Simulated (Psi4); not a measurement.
# CH3Cl2Pb− (SMILES [CH3][Pb-]([Cl])[Cl]): TPSS/def2-SVP (core potential)

Aim: the vertical ionisation energy of CH3Cl2Pb− at TPSS/def2-SVP (core potential), from 2 runs. 

The results are computed with Psi4 1.11.

2 further runs of the same task are left out: 2 set aside as unsound or not needed.

**1. The system as given**

The species is CH3Cl2Pb− (7 atoms), meant as a singlet with charge -1. SMILES: `[CH3][Pb-]([Cl])[Cl]`. Geometry: a GFN2-xTB relaxation, a rough one for these elements and not checked as a minimum.

Bond lengths: C1–Pb2 2.401 Å, Pb2–Cl3 2.608 Å, Pb2–Cl4 2.609 Å, C1–H5 1.091 Å, C1–H6 1.085 Å, C1–H7 1.085 Å. Angles: C1–Pb2–Cl3 96.4°, C1–Pb2–Cl4 96.3°, Cl3–Pb2–Cl4 107.3°, Pb2–C1–H5 109.8°, Pb2–C1–H6 112.2°, Pb2–C1–H7 112.6°, H5–C1–H6 107.4°, H5–C1–H7 107.3°, H6–C1–H7 107.3°.

**2. Energy and gradient at TPSS/def2-SVP (core potential)**

calc.py reads:

```python
import psi4

psi4.set_memory(1600000000)
psi4.set_num_threads(1)
psi4.core.set_output_file('output.dat', False)

m = psi4.geometry("""
-1 1
C     -1.95295636    -0.00321253    -0.01948308
Pb     2.19533263     0.00325033    -1.85758188
Cl     3.86666311    -3.96213207     0.54613085
Cl     3.84636745     3.97847820     0.54467576
H     -3.36847461    -0.27355675    -1.49282695
H     -2.38300133     1.76387036     0.92823347
H     -2.20396868    -1.50667864     1.35085182
units bohr
symmetry c1
no_reorient
no_com
""")

psi4.set_options({
    'basis': 'def2-SVP',
    'puream': True,
    'e_convergence': 1e-09,
    'd_convergence': 1e-08,
    'scf_type': 'pk',
    'dft_radial_points': 99,
    'dft_spherical_points': 590,
})

result = psi4.gradient("tpss")
print('gradient / Eh bohr^-1')
print(result.np.round(6))
```

Launch:

```sh
$ python calc.py
```

output.dat:

```text
[...]
    !!!  WARNING: ECP capability is in beta. Please check occupations closely.  !!!
[...]
  Running in c1 symmetry.
[...]
  Nuclear repulsion =  280.760177241920758
[...]
  Multiplicity = 1
[...]
  Nalpha       = 33
  Nbeta        = 33
[...]
    Number of basis functions: 91
[...]
   @RKS iter   1: -1152.57216877870792   -1.30547e+00   9.81837e-03 DIIS/ADIIS
[...]
   @RKS iter  12: -1153.02449856978205    2.04636e-12   8.94338e-09 DIIS
[...]
    Orbital Energies [Eh]
    ---------------------
    Doubly Occupied:
       1A   -100.734156     2A   -100.733986     3A     -9.818098
       4A     -9.005882     5A     -9.005711     6A     -6.789016
       7A     -6.788850     8A     -6.784689     9A     -6.784520
      10A     -6.784170    11A     -6.783994    12A     -5.159711
      13A     -3.027843    14A     -3.027121    15A     -3.021009
      16A     -0.601883    17A     -0.596319    18A     -0.592447
      19A     -0.589700    20A     -0.589188    21A     -0.513855
      22A     -0.504156    23A     -0.449746    24A     -0.268253
      25A     -0.191272    26A     -0.187748    27A     -0.108183
      28A     -0.090950    29A     -0.079187    30A     -0.066584
      31A     -0.066159    32A     -0.063833    33A     -0.020459
[...]
  @RKS Final Energy: -1153.02449856978205
   => Energetics <=
    Nuclear Repulsion Energy =            280.7601772419207578
    One-Electron Energy =               -2233.8747888912357666
    Two-Electron Energy =                 879.4655710413705947
    DFT Exchange-Correlation Energy =     -79.3754579618375402
    Empirical Dispersion Energy =           0.0000000000000000
    VV10 Nonlocal Energy =                  0.0000000000000000
    Total Energy =                      -1153.0244985697820539
[...]
 Multipole Moments:
 ------------------------------------------------------------------------------------
     Multipole            Electronic (a.u.)      Nuclear  (a.u.)        Total (a.u.)
 ------------------------------------------------------------------------------------
 L = 1.  Multiply by 2.5417464519 to convert [e a0] to [Debye]
 Dipole X            :       -162.7334907          159.7456546           -2.9878361
 Dipole Y            :         -0.3220633            0.3137513           -0.0083120
 Dipole Z            :         21.1885301          -21.6537291           -0.4651990
 Magnitude           :                                                    3.0238458
[...]
  -Total Gradient:
     Atom            X                  Y                   Z
    ------   -----------------  -----------------  -----------------
       1       -0.008110397301    -0.000088069863     0.003430627526
       2        0.005293513821    -0.000040655401     0.007853021937
       3       -0.001199974797     0.002934666927    -0.003961914688
       4       -0.001192059163    -0.002921088651    -0.003928105726
       5        0.007281464818     0.001939561592     0.011494404337
       6       -0.000331075515    -0.014347755188    -0.005699930006
       7       -0.001835500181     0.012524702343    -0.009232712957
[...]
```

Standard output:

```text
gradient / Eh bohr^-1
[[-8.1100e-03 -8.8000e-05  3.4310e-03]
 [ 5.2940e-03 -4.1000e-05  7.8530e-03]
 [-1.2000e-03  2.9350e-03 -3.9620e-03]
 [-1.1920e-03 -2.9210e-03 -3.9280e-03]
 [ 7.2810e-03  1.9400e-03  1.1494e-02]
 [-3.3100e-04 -1.4348e-02 -5.7000e-03]
 [-1.8360e-03  1.2525e-02 -9.2330e-03]]
```

Wall time 68 s (1 thread of AMD EPYC 7R43 (Zen 3), shared host); peak memory 0.94 GiB.

**3. Doublet neutral CH3Cl2Pb, same level**

input.dat reads:

```
memory 1600 MB

molecule {
  0 2
  C     -1.033460    -0.001700    -0.010310
  Pb     1.161720     0.001720    -0.982990
  Cl     2.046150    -2.096670     0.289000
  Cl     2.035410     2.105320     0.288230
  H     -1.782520    -0.144760    -0.789970
  H     -1.261030     0.933400     0.491200
  H     -1.166290    -0.797300     0.714840
  symmetry c1
  no_reorient
  no_com
}

set {
  basis                def2-SVP
  reference            uks
  puream               true
  e_convergence        1e-09
  d_convergence        1e-08
  scf_type             pk
  dft_radial_points    99
  dft_spherical_points 590
  maxiter              100
}

E, wfn = gradient("tpss", return_wfn=True)
oeprop(wfn, "MULLIKEN_CHARGES", "MAYER_INDICES", "QUADRUPOLE")
print_variables()
```

Launch:

```sh
$ psi4 input.dat output.dat -n 1
```

output.dat (excerpt; [...] marks lines left out):

```text
[...]
  Running in c1 symmetry.
[...]
  Nuclear repulsion =  280.760176860562240
[...]
  Multiplicity = 2
[...]
  Nalpha       = 33
  Nbeta        = 32
[...]
    Number of basis functions: 91
[...]
   @UKS iter   1: -1152.47765626234877   -1.23615e+00   9.20489e-03 ADIIS/DIIS
[...]
   @UKS iter  16: -1152.90751971365466    1.36424e-12   4.11685e-09 DIIS
[...]
   @S^2 Observed:                7.559329358E-01
[...]
  @UKS Final Energy: -1152.90751971365466
   => Energetics <=
    Nuclear Repulsion Energy =            280.7601768605622397
    One-Electron Energy =               -2220.2864910727830647
    Two-Electron Energy =                 865.6752636349884824
    DFT Exchange-Correlation Energy =     -79.0564691364222227
    Empirical Dispersion Energy =           0.0000000000000000
    VV10 Nonlocal Energy =                  0.0000000000000000
    Total Energy =                      -1152.9075197136546649
[...]
  -Total Gradient:
     Atom            X                  Y                   Z
    ------   -----------------  -----------------  -----------------
       1        0.023371099558     0.000016014861    -0.001412012057
       2       -0.005800398456    -0.000015797256    -0.019567803139
       3        0.002989039728    -0.011433757299     0.007500957265
       4        0.002951257073     0.011453117338     0.007486363504
       5       -0.000962193633     0.001762825860     0.013843273332
       6       -0.010290549312    -0.015705410663    -0.001980725697
       7       -0.012381035347     0.013924880146    -0.005906196216
[...]
 Multipole Moments:
 ------------------------------------------------------------------------------------
     Multipole            Electronic (a.u.)      Nuclear  (a.u.)        Total (a.u.)
 ------------------------------------------------------------------------------------
[...]
  Mulliken Charges: (a.u.)
   Center  Symbol    Alpha    Beta     Spin     Total
       1     C     3.36293  2.89281  0.47012 -0.25575
       2    PB    10.77950 10.55991  0.21959  0.66060
       3    CL     8.74496  8.58309  0.16187 -0.32804
       4    CL     8.74544  8.58255  0.16289 -0.32799
       5     H     0.45974  0.46843 -0.00869  0.07184
       6     H     0.45402  0.45744 -0.00342  0.08854
       7     H     0.45342  0.45577 -0.00235  0.09081
   Total alpha = 33.00000, Total beta = 32.00000, Total charge = -0.00000
  Mayer Bond Indices:
[...]
```

Wall time 2.2 min (1 thread of AMD EPYC 7R43 (Zen 3), shared host); peak memory 0.93 GiB.

**4. Outcome**

Level: TPSS/def2-SVP (core potential).

| quantity | value |
| --- | --- |
| singlet CH3Cl2Pb−: total energy | -1153.02450 Eh |
| singlet CH3Cl2Pb−: HOMO energy | -0.56 eV |
| singlet CH3Cl2Pb−: LUMO energy | 3.21 eV |
| singlet CH3Cl2Pb−: HOMO–LUMO gap (to an unbound level, set by the basis) | 3.76 eV |
| singlet CH3Cl2Pb−: largest force on an atom | 0.806 eV/Å |
| doublet neutral CH3Cl2Pb: total energy | -1152.90752 Eh |
| doublet neutral CH3Cl2Pb: dipole moment | 4.62 D |
| doublet neutral CH3Cl2Pb: HOMO energy (highest over α and β) | -6.62 eV |
| doublet neutral CH3Cl2Pb: LUMO energy (lowest over α and β) | -5.79 eV |
| doublet neutral CH3Cl2Pb: ⟨S²⟩ | 0.756 |
| doublet neutral CH3Cl2Pb: largest force on an atom | 1.204 eV/Å |
| vertical detachment energy (to the doublet neutral) | 3.183 eV |

**Reading.** The vertical ionisation energy comes to 3.18 eV (73 kcal/mol). The largest force (singlet CH3Cl2Pb−) is 0.81 eV/Å: the shape isn't a stationary point for this species at this level. −ε(HOMO) before ionisation, 0.56 eV, is 2.63 eV below this ionisation energy. Mulliken charges (doublet neutral CH3Cl2Pb) run from -0.33 on Cl3 to +0.66 on Pb2.
